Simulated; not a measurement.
# CH3AlBrI: rigid scan of one bond length in Python

Wanted for CH3AlBrI: a rigid scan of one bond length.

Program: the Python package of the program. Level of theory: PBE/def2-SVP. These are calculated values, not measurements.

## Step 1: Starting point

Bond lengths: Al1–C2 1.932 Å, C2–Br3 1.907 Å, C2–I4 2.087 Å, Al1–H5 1.635 Å, Al1–H6 1.643 Å, C2–H7 1.109 Å. Angles: Al1–C2–Br3 108.2°, Al1–C2–I4 110.9°, Al1–C2–H7 110.1°, Br3–C2–I4 107.4°, Br3–C2–H7 108.5°, I4–C2–H7 111.6°, C2–Al1–H5 121.6°, C2–Al1–H6 121.8°, H5–Al1–H6 116.5°.

The script holds or builds the structure itself.

## Step 2: The code

Contents of scan.py:

```python
"""Stretching a bond of CH3AlBrI, the rest held rigid."""

import dft as az
import matplotlib.pyplot as plt
import numpy as np

SETTINGS = {
    "basis_set": "def2-SVP",
    "functional": "PBE",
}

geometry_ang = [
    ("Al", [-0.3701, 1.0275, -0.134]),
    ("C", [0.2638, -0.7423, 0.3115]),
    ("Br", [2.1217, -0.8331, -0.111]),
    ("I", [-0.7082, -2.1924, -0.8313]),
    ("H", [-0.3181, 1.5958, -1.6662]),
    ("H", [-1.0674, 2.0055, 0.9873]),
    ("H", [0.1397, -0.9289, 1.398]),
]
geometry = az.Crystal.molecule()
for symbol, xyz in geometry_ang:
    geometry = geometry.atom(symbol, xyz)

symbols = [site.symbol for site in geometry.cartesian_sites]
start = np.array([site.position_ang for site in geometry.cartesian_sites])
axis = (start[2] - start[1]) / np.linalg.norm(start[2] - start[1])
moving = [2]
lengths, energies = [1.62, 1.75, 1.91, 2.1, 2.38, 2.86, 3.43, 4.2], []
for length in lengths:
    xyz = start.copy()
    xyz[moving] += (length - np.linalg.norm(start[2] - start[1])) * axis
    point = az.Crystal.molecule()
    for symbol, xyz in zip(symbols, xyz):
        point = point.atom(symbol, xyz.tolist())
    job = (
        point.calculation()
        .basis(gaussian=SETTINGS["basis_set"])
        .functional(SETTINGS["functional"])
        .accuracy("medium")  # preset for grids and thresholds
        .spin("collinear")  # two spin channels
    )
    report = job.run(threads=1, pin="off").report
    energies.append(report["free_energy_ev"])
    print(f"r = {length:6.3f} A  E = {energies[-1]:.5f} eV  <S^2> = {abs(report['mean_field']['state']['spin_squared']):.3f}")

print("energy above the lowest point (eV):", [round(e - min(energies), 3) for e in energies])
plt.figure(figsize=(4.5, 3))
plt.plot(lengths, np.array(energies) - min(energies), "o-")
plt.xlabel("bond length (A)")
plt.ylabel("E - E(min) (eV)")
plt.tight_layout()
plt.savefig("scan.png", dpi=100)
```

## Step 3: Launch

Run with:

```sh
$ python scan.py
```

The program printed:

```text
r =  1.620 A  E = -85799.87835 eV  <S^2> = 0.000
r =  1.750 A  E = -85801.06226 eV  <S^2> = 0.000
r =  1.910 A  E = -85801.59155 eV  <S^2> = 0.000
r =  2.100 A  E = -85801.56983 eV  <S^2> = 0.000
r =  2.380 A  E = -85801.07423 eV  <S^2> = 0.000
r =  2.860 A  E = -85800.08021 eV  <S^2> = 0.000
r =  3.430 A  E = -85799.27906 eV  <S^2> = 0.405
r =  4.200 A  E = -85798.92829 eV  <S^2> = 0.747
energy above the lowest point (eV): [1.713, 0.529, 0.0, 0.022, 0.517, 1.511, 2.312, 2.663]
```

It took 2.1 min on 1 thread of Intel Xeon Platinum 8488C (Sapphire Rapids), shared host; peak memory 0.36 GiB.

Lines on the test bed's own set-up are left out of the output.

## Step 4: What each run gave

The 8 runs, in the order started:

```tsv
run	distance (Å)	energy from run 3 (eV)	<S²>	SCF cycles	CPU time (s)
1	1.62	1.7132	0.00	17	6.9
2	1.75	0.5293	0.00	17	4.9
3	1.91	0.0000	0.00	17	5.4
4	2.10	0.0217	0.00	16	4.6
5	2.38	0.5173	0.00	19	6.4
6	2.86	1.5113	0.00	57	12
7	3.43	2.3125	0.40	145	40
8	4.20	2.6633	0.75	157	46
```

## Step 5: Summary of results

```
                  quantity     value
             runs compared         8
           range of energy  2.663 eV
lowest point, distance (Å)      1.91
```

What this shows: The curve has its lowest point inside the range, at 1.91. The ends stand 1.71 and 2.66 eV above it. In CPU time, run 8 (distance 4.20) cost about 9.9 times as much as run 4 (distance 2.10). The rest of the molecule is held rigid at a force-field or estimated start geometry, and the basis set is modest; single-reference methods fail as a bond breaks. def2 sets replace the cores of elements past krypton by effective core potentials.
